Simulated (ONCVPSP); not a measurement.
# Sn: generating and testing an ONCV potential

Task: generate the file, and judge it by its errors in other configurations, its logarithmic derivatives, its ghosts and its cutoff.

Program: ONCVPSP 4.0.1.1 (patched build). Reference atom: PBE, scalar-relativistic, spherical and spin-unpolarised. All values are calculated.

## Step 1: Starting point

The settings as typed:

```
element                 : tin (Sn, Z = 50)
type                    : optimised norm-conserving Vanderbilt (ONCV)
frozen core             : [Ar] 3d10
valence charge          : 22
reference configuration : 4s2 4p6 4d10 5s2 5p2
partial waves           : 4s+5s: rc 1.55 bohr, ncon 4, nbas 8, qcut 9.9 1/bohr, 3 projectors, debl 1.2 Ha; 4p+5p: rc 1.52 bohr, ncon 4, nbas 7, qcut 9.4 1/bohr, 3 projectors, debl 3.8 Ha; 4d: rc 1.35 bohr, ncon 4, nbas 9, qcut 10.9 1/bohr, 1 projector
local potential         : polynomial inside 1.10 bohr (lpopt 5, dvloc0 3 Ha)
core correction         : Teter function, fcfact 1.75, rcfact 1.35
```

## Step 2: Generation

The input, Sn.dat:

```
# ATOM AND REFERENCE CONFIGURATION
# atsym  z   nc   nv     iexc    psfile
  Sn 50.00    6    5        4      upf
#
#   n    l    f
    1    0    2.00
    2    0    2.00
    2    1    6.00
    3    0    2.00
    3    1    6.00
    3    2   10.00
    4    0    2.00
    4    1    6.00
    4    2   10.00
    5    0    2.00
    5    1    2.00
#
# PSEUDOPOTENTIAL AND OPTIMIZATION
# lmax
    2
#
#   l,   rc,      ep,       ncon, nbas, qcut
    0    1.55    0.00    4    8    9.90
    1    1.52    0.00    4    7    9.40
    2    1.35    0.00    4    9   10.90
#
# LOCAL POTENTIAL
# lloc, lpopt,  rc(5),   dvloc0
    4    5    1.10    3.00
#
# VANDERBILT-KLEINMAN-BYLANDER PROJECTORs
# l, nproj, debl
    0    3    1.20
    1    3    3.80
    2    1    1.70
#
# MODEL CORE CHARGE
# icmod, fcfact, rcfact
    3    1.75    1.35
#
# LOG DERIVATIVE ANALYSIS
# epsh1, epsh2, depsh
   -6.00    5.00    0.04
#
# OUTPUT GRID
# rlmax, drl
    6.00    0.01
#
# TEST CONFIGURATIONS
# ncnf
    4
# nvcnf
#   n    l    f
    5
    4    0    2.00
    4    1    6.00
    4    2   10.00
    5    0    2.00
    5    1    1.00
#
    5
    4    0    2.00
    4    1    6.00
    4    2   10.00
    5    0    2.00
    5    1    0.00
#
    5
    4    0    2.00
    4    1    6.00
    4    2   10.00
    5    0    1.00
    5    1    0.00
#
    5
    4    0    2.00
    4    1    6.00
    4    2   10.00
    5    0    0.00
    5    1    4.00
#
```

Command:

```bash
oncvpsp.x < Sn.dat > Sn.out
```

Output in Sn.out (without the consistency checks and plot data):

```text
ONCVPSP  (Optimized Norm-Conservinng Vanderbilt PSeudopotential)
scalar-relativistic version 4.0.1.1, modified

#   n    l    f        energy (Ha)
    1    0    2.00    -1.0662547E+03
    2    0    2.00    -1.6096598E+02
    2    1    6.00    -1.4449653E+02
    3    0    2.00    -3.1062333E+01
    3    1    6.00    -2.5680795E+01
    3    2   10.00    -1.7397997E+01
    4    0    2.00    -4.9218508E+00
    4    1    6.00    -3.2964217E+00
    4    2   10.00    -9.4956597E-01
    5    0    2.00    -3.8767815E-01
    5    1    2.00    -1.3576403E-01

Reference configufation results
  iterations    25
  all-electron total energy (Ha)   -6.17720227D+03

Begin loop to  construct optimized pseudo wave functions
and semi-local pseudopoentials for all angular momenta

   Wellstate for l =  0  n =  6
     eigenvalue =   0.8123
     asymptotic potential =   1.3123
     half-point radius =  3.7000

Calculating optimized projector #   1

 for l=   0

    Fraction of norm inside rc  0.985397
    Optimizing pswf for qcut=   9.91 a_B^-1,  ecut=  49.08 Ha
    Residual kinetic energy error=  3.17D-08 Ha

    Energy error per electron        Cutoff
         Ha          eV             Ha
         0.01000     0.27211       20.82
         0.00100     0.02721       28.49
         0.00010     0.00272       34.48
         0.00001     0.00027       39.17

Calculating optimized projector #   2

 for l=   0

    Fraction of norm inside rc  0.134861
    Optimizing pswf for qcut=   9.91 a_B^-1,  ecut=  49.08 Ha
    Residual kinetic energy error=  9.25D-08 Ha

    Energy error per electron        Cutoff
         Ha          eV             Ha
         0.01000     0.27211       18.46
         0.00100     0.02721       28.30
         0.00010     0.00272       35.38
         0.00001     0.00027       40.89

Calculating optimized projector #   3

 for l=   0

    Fraction of norm inside rc  0.104341
    Optimizing pswf for qcut=   9.91 a_B^-1,  ecut=  49.08 Ha
    Residual kinetic energy error=  1.39D-07 Ha

    Energy error per electron        Cutoff
         Ha          eV             Ha
         0.01000     0.27211       18.93
         0.00100     0.02721       28.95
         0.00010     0.00272       36.10
         0.00001     0.00027       41.64

   Wellstate for l =  1  n =  7
     eigenvalue =   3.6642
     asymptotic potential =   4.1642
     half-point radius =  3.2435

Calculating optimized projector #   1

 for l=   1

    Fraction of norm inside rc  0.961600
    Optimizing pswf for qcut=   9.40 a_B^-1,  ecut=  44.18 Ha
    Residual kinetic energy error=  6.07D-08 Ha

    Energy error per electron        Cutoff
         Ha          eV             Ha
         0.01000     0.27211       19.93
         0.00100     0.02721       25.24
         0.00010     0.00272       29.89
         0.00001     0.00027       33.93

Calculating optimized projector #   2

 for l=   1

    Fraction of norm inside rc  0.045224
    Optimizing pswf for qcut=   9.40 a_B^-1,  ecut=  44.18 Ha
    Residual kinetic energy error=  3.13D-07 Ha

    Energy error per electron        Cutoff
         Ha          eV             Ha
         0.01000     0.27211       14.11
         0.00100     0.02721       19.47
         0.00010     0.00272       23.88
         0.00001     0.00027       27.45

Calculating optimized projector #   3

 for l=   1

    Fraction of norm inside rc  0.093435
    Optimizing pswf for qcut=   9.40 a_B^-1,  ecut=  44.18 Ha
    Residual kinetic energy error=  8.23D-06 Ha

    Energy error per electron        Cutoff
         Ha          eV             Ha
         0.01000     0.27211       17.64
         0.00100     0.02721       22.35
         0.00010     0.00272       32.34
         0.00001     0.00027       43.58

Calculating optimized projector #   1

 for l=   2

    Fraction of norm inside rc  0.754905
    Optimizing pswf for qcut=  10.90 a_B^-1,  ecut=  59.46 Ha
    Residual kinetic energy error=  1.14D-06 Ha

    Energy error per electron        Cutoff
         Ha          eV             Ha
         0.01000     0.27211       33.81
         0.00100     0.02721       42.21
         0.00010     0.00272       49.06
         0.00001     0.00027       54.44

Construct Vanderbilt / Kleinmman-Bylander projectors

B matrix Hermiticity error, ll=   0
   1   2    8.2022E-04
   1   3   -8.9465E-04
   2   3    7.5223E-05

  Orthonormal projector coefficients  1.9917E+01  4.0852E+00  7.1560E-01

B matrix Hermiticity error, ll=   1
   1   2    3.6633E-04
   1   3    9.8314E-04
   2   3   -1.7107E-04

  Orthonormal projector coefficients  5.2457E+00 -3.7199E+00  6.3996E-01

Model core correction analysis
  based on d2Exc/dn_idn_j

d2excae - all-electron derivatives

   -3.540356D-02   -3.215368D-02   -2.363178D-02   -2.442210D-03
   -1.209593D-03
   -3.215380D-02   -3.032038D-02   -2.383327D-02   -2.851232D-03
   -1.253863D-03
   -2.363196D-02   -2.383336D-02   -2.243287D-02   -6.464455D-03
   -2.778166D-03
   -2.442141D-03   -2.851067D-03   -6.464000D-03   -2.582031D-02
   -2.049518D-02
   -1.209594D-03   -1.253824D-03   -2.777884D-03   -2.049358D-02
   -2.344437D-02

d2excps - pseudofunction derivatives with no core correction

   -4.723402D-02   -3.603614D-02   -2.430000D-02   -3.808391D-03
   -1.549142D-03
   -3.603759D-02   -3.344143D-02   -2.554933D-02   -3.321656D-03
   -1.481549D-03
   -2.430032D-02   -2.554944D-02   -2.396930D-02   -6.516887D-03
   -2.862487D-03
   -3.808895D-03   -3.321513D-03   -6.516434D-03   -2.594696D-02
   -2.052355D-02
   -1.549254D-03   -1.481519D-03   -2.862206D-03   -2.052195D-02
   -2.345728D-02

rms 2nd derivative error    2.782450E-03

rmatch, rhocmatch    0.5382   43.6546

Teter function model core charge with specified parameters

d2excps - pseudofunction derivatives with core correction

   -3.611311D-02   -3.199214D-02   -2.304840D-02   -2.716552D-03
   -1.291110D-03
   -3.199221D-02   -3.083327D-02   -2.450451D-02   -2.936032D-03
   -1.320511D-03
   -2.304848D-02   -2.450457D-02   -2.349461D-02   -6.398115D-03
   -2.797160D-03
   -2.716487D-03   -2.935868D-03   -6.397659D-03   -2.584039D-02
   -2.049939D-02
   -1.291109D-03   -1.320472D-03   -2.796878D-03   -2.049779D-02
   -2.344762D-02

rms 2nd derivative error    3.860017E-04

Pseudoatom total energy -215.330707

Diagnostic tests using Vanderbilt-Kleinman-Bylander pseudopotentials
  1 or more projectors used as specified by nproj input data

   l    rcore       rmatch      e in        delta e   norm test  slope test

   0   1.5515489   1.5986573  -4.9218508   0.0000109   1.0002932   1.0002591
   0   1.5515489   1.5986573  -0.3876781   0.0000044   1.0000462   1.0000312
   0   1.5515489   1.5986573   0.8123218   0.0000343   1.0002493   1.0002493

   1   1.5239529   1.5702234  -3.2964217  -0.0000279   1.0003024   1.0002890
   1   1.5239529   1.5702234  -0.1357640   0.0000060   1.0000503   1.0000435
   1   1.5239529   1.5702234   3.6642360   0.0001087   1.0003784   1.0003784

   2   1.3521097   1.3931627  -0.9495660  -0.0000108   0.9999956   1.0000176

 Testing for bound ghosts
   n   l    E NL Schr. Eq   E Basis Diag.   E Cutoff

   1   0       -4.921840       -4.921840    146.25
   2   0       -0.387674       -0.362422    146.25

   2   1       -3.296450       -3.296449    131.33
   3   1       -0.135758       -0.044393    131.33

   3   2       -0.949577       -0.948888    188.69

 Testing for highly-localized positive-energy ghosts
       l    <radius>/rc     E Basis Diag.   E Cutoff

       0        0.632974       26.200035    146.25  WARNING - GHOST(+)

Test configuration 0

   n   l     f        eae           eps        diff
   1   0  2.0000-1066.25467375
   2   0  2.0000 -160.96597558
   2   1  6.0000 -144.49652697
   3   0  2.0000  -31.06233310
   3   1  6.0000  -25.68079503
   3   2 10.0000  -17.39799707
   4   0  2.0000   -4.92185075   -4.92183985    1.09D-05
   4   1  6.0000   -3.29642165   -3.29644960   -2.79D-05
   4   2 10.0000   -0.94956597   -0.94957675   -1.08D-05
   5   0  2.0000   -0.38767815   -0.38767373    4.42D-06
   5   1  2.0000   -0.13576403   -0.13575808    5.95D-06

    Total energies and differences
      AE_ref= -6.17720227D+03  AE_tst= -6.17720227D+03  dif=  0.00D+00
      PS_ref= -2.15330707D+02  PS_tst= -2.15330707D+02  dif=  8.53D-14
      PSP excitation error= -8.53D-14

Test configuration 1

   n   l     f        eae           eps        diff
   1   0  2.0000-1066.55068153
   2   0  2.0000 -161.26053810
   2   1  6.0000 -144.79125816
   3   0  2.0000  -31.35649982
   3   1  6.0000  -25.97497354
   3   2 10.0000  -17.69213282
   4   0  2.0000   -5.21546190   -5.21558152   -1.20D-04
   4   1  6.0000   -3.59004514   -3.59013658   -9.14D-05
   4   2 10.0000   -1.24234697   -1.24236457   -1.76D-05
   5   0  2.0000   -0.65457098   -0.65456874    2.25D-06
   5   1  1.0000   -0.37688501   -0.37687674    8.27D-06

    Total energies and differences
      AE_ref= -6.17720227D+03  AE_tst= -6.17694963D+03  dif=  2.53D-01
      PS_ref= -2.15330707D+02  PS_tst= -2.15078013D+02  dif=  2.53D-01
      PSP excitation error= -5.21D-05

Test configuration 2

   n   l     f        eae           eps        diff
   1   0  2.0000-1066.90399174
   2   0  2.0000 -161.61071842
   2   1  6.0000 -145.14177741
   3   0  2.0000  -31.70583312
   3   1  6.0000  -26.32432809
   3   2 10.0000  -18.04140377
   4   0  2.0000   -5.56333951   -5.56384299   -5.03D-04
   4   1  6.0000   -3.93780369   -3.93806607   -2.62D-04
   4   2 10.0000   -1.58788824   -1.58791627   -2.80D-05
   5   0  2.0000   -0.95884427   -0.95886516   -2.09D-05

    Total energies and differences
      AE_ref= -6.17720227D+03  AE_tst= -6.17643687D+03  dif=  7.65D-01
      PS_ref= -2.15330707D+02  PS_tst= -2.14565132D+02  dif=  7.66D-01
      PSP excitation error= -1.71D-04

Test configuration 3

   n   l     f        eae           eps        diff
   1   0  2.0000-1067.35626714
   2   0  2.0000 -162.05694049
   2   1  6.0000 -145.58836272
   3   0  2.0000  -32.15155356
   3   1  6.0000  -26.77004380
   3   2 10.0000  -18.48691268
   4   0  2.0000   -6.00630796   -6.00844851   -2.14D-03
   4   1  6.0000   -4.38002415   -4.38092444   -9.00D-04
   4   2 10.0000   -2.02354475   -2.02356974   -2.50D-05
   5   0  1.0000   -1.32156155   -1.32177616   -2.15D-04

    Total energies and differences
      AE_ref= -6.17720227D+03  AE_tst= -6.17529867D+03  dif=  1.90D+00
      PS_ref= -2.15330707D+02  PS_tst= -2.13426610D+02  dif=  1.90D+00
      PSP excitation error= -4.91D-04

Test configuration 4

   n   l     f        eae           eps        diff
   1   0  2.0000-1066.36553921
   2   0  2.0000 -161.07435333
   2   1  6.0000 -144.60472757
   3   0  2.0000  -31.17220968
   3   1  6.0000  -25.79061873
   3   2 10.0000  -17.50762322
   4   0  2.0000   -5.03213137   -5.03359413   -1.46D-03
   4   1  6.0000   -3.40626533   -3.40677309   -5.08D-04
   4   2 10.0000   -1.05463779   -1.05454927    8.85D-05
   5   1  4.0000   -0.17946986   -0.17947495   -5.09D-06

    Total energies and differences
      AE_ref= -6.17720227D+03  AE_tst= -6.17668094D+03  dif=  5.21D-01
      PS_ref= -2.15330707D+02  PS_tst= -2.14809221D+02  dif=  5.21D-01
      PSP excitation error= -1.55D-04
```

Wall time 6.5 s (1 thread of Neoverse-N1, shared host).

Partial waves on a coarse radial grid (AE all-electron, PS pseudo):

```
r (bohr)    4p AE   4p PS
   0.078   0.4095  0.0325
   0.155  -0.2450  0.1237
   0.232  -0.6601  0.2630
   0.310  -0.5335  0.4358
   0.388  -0.1104  0.6205
   0.465   0.3573  0.7951
   0.542   0.7472  0.9452
   0.620   1.0198  1.0600
   0.698   1.1704  1.1302
   0.775   1.2218  1.1551
   0.852   1.2030  1.1394
   0.930   1.1370  1.0890
   1.008   1.0437  1.0130
   1.085   0.9391  0.9220
   1.162   0.8318  0.8236
   1.240   0.7265  0.7232
   1.318   0.6282  0.6272
   1.395   0.5401  0.5398
   1.472   0.4615  0.4614
   1.550   0.3915  0.3913
   1.628   0.3306  0.3305
   1.705   0.2789  0.2788
   1.782   0.2346  0.2345
   1.860   0.1964  0.1963
   1.938   0.1640  0.1640
   2.015   0.1371  0.1370
```

Densities times 4π (e/bohr³); a dash where the program caps the true core:

```
r (bohr)  pseudo valence  true core  model core
   0.078           11.15          –       73.65
   0.232           19.65          –       55.16
   0.388           33.44          –       30.19
   0.542           42.46       41.6       11.76
   0.698           39.82      5.034       2.916
   0.852           29.14     0.5946      0.3863
   1.008           17.82    0.06861     0.01109
   1.162           10.03   0.008344    0.001246
   1.318           5.527   0.001017    0.000643
   1.472           3.172  0.0001309   6.295e-06
   1.628           1.922  1.672e-05   6.523e-05
   1.782           1.255  2.255e-06   2.121e-06
   1.938          0.8674      3e-07   7.253e-06
```

## Step 3: Transferability, from the output's test configurations

Energies count from the reference configuration 4s2 4p6 4d10 5s2 5p2; the error is all-electron less pseudo.

```csv
valence configuration,charge,ΔE all-electron (eV),error AE − PS (meV)
4s2 4p6 4d10 5s2 5p1,+1,6.875,-1.4
4s2 4p6 4d10 5s2 5p0,+2,20.828,-4.7
4s2 4p6 4d10 5s1 5p0,+3,51.800,-13
4s2 4p6 4d10 5s0 5p4,0,14.186,-4.2
```

## Step 4: Does it scatter like the atom?

Taken from the files of the generation run. The phase is arctan(r·R′/R) of the radial function R, unwrapped, with energies in Ha. A pole is an energy at which the radial function vanishes at the test radius. The pseudo phase is shifted by a multiple of π to meet the all-electron one at the reference energy. Levels narrower than the energy grid can be missing from the poles. The last column is the largest difference on the grid between −0.5 and +0.5 Ha.

| channel | radius (bohr) | reference (Ha) | poles AE | poles PS | window around the reference with phases within 0.05 rad (Ha) | largest difference near zero (rad) |
| --- | --- | --- | --- | --- | --- | --- |
| s | 1.57 | -0.39 | -4.72 | -4.72 | the whole range | 0.000 |
| p | 1.54 | -0.14 | -2.91 | -2.91 | the whole range | 0.000 |
| d | 1.37 | -0.95 | 0.49 | 0.50 | below 4.6 | 0.001 |

Phases (rad) along the scan:

```
E (Ha)    d AE    d PS    p AE    p PS
 -5.96   1.260   1.261   1.263   1.263
 -5.40   1.232   1.232   1.216   1.216
 -4.84   1.193   1.193   1.130   1.130
 -4.28   1.140   1.140   0.905   0.905
 -3.72   1.060   1.060  -0.365  -0.365
 -3.16   0.926   0.926  -1.450  -1.450
 -2.60   0.660   0.660  -1.661  -1.661
 -2.04   0.067   0.067  -1.764  -1.764
 -1.48  -0.747  -0.747  -1.847  -1.847
 -0.92  -1.195  -1.195  -1.938  -1.938
 -0.36  -1.404  -1.404  -2.061  -2.061
  0.20  -1.524  -1.524  -2.259  -2.259
  0.76  -1.608  -1.607  -2.627  -2.627
  1.32  -1.677  -1.676  -3.255  -3.255
  1.88  -1.743  -1.741  -3.847  -3.847
  2.44  -1.816  -1.812  -4.177  -4.177
  3.00  -1.906  -1.900  -4.352  -4.352
  3.56  -2.035  -2.023  -4.457  -4.457
  4.12  -2.248  -2.223  -4.527  -4.527
  4.68  -2.642  -2.588  -4.578  -4.578
```

## Step 5: Convergence and ghost test

Read off the output, the cutoffs (Ha) at which the residual kinetic energy of the hardest occupied pseudo-wave falls to 1 and 0.1 mHa per electron: 42 Ha and 49 Ha.

The program's own ghost test: no bound ghost flagged; GHOST(+) flagged for s at 712.9 eV.

Cutoff (Ha) at which the first wave of each channel reaches a given error (Ha per electron):

```
  error     s     p     d
1.0e-02  20.8  19.9  33.8
3.2e-03  25.1  22.7  38.3
1.0e-03  28.5  25.2  42.2
3.2e-04  31.7  27.7  45.8
1.0e-04  34.5  29.9  49.1
3.2e-05  36.9  32.1  51.8
1.0e-05  39.2  33.9  54.4
```

## Step 6: Summary of results

| quantity | value |
| --- | --- |
| cutoffs for 1 and 0.1 mHa per electron, occupied waves | 42 Ha and 49 Ha |
| bound ghosts | none found |
| GHOST(+) flags | s at 713 eV |
| largest test error (AE − PS) | -13 meV, for 4s2 4p6 4d10 5s1 5p0 |
| largest phase difference near zero energy, channels read | 0.001 rad |
| rms error of d²Exc/dn², without and with the model core | 2.78 and 0.39 mHa |

The worst unpolarised test, 4s2 4p6 4d10 5s1 5p0, is off by 13 meV on 51.8 eV; by total energies transferability rates as good. It counts as hard, with 42 Ha needed at the looser tolerance. At the looser tolerance the 4d wave is the slowest; 4s needs 28 Ha. It is free of bound ghosts as far as tested. Near zero energy the phases of the channels with partial waves agree within 0.001 rad. The program also flags highly localised states, GHOST(+) (s).
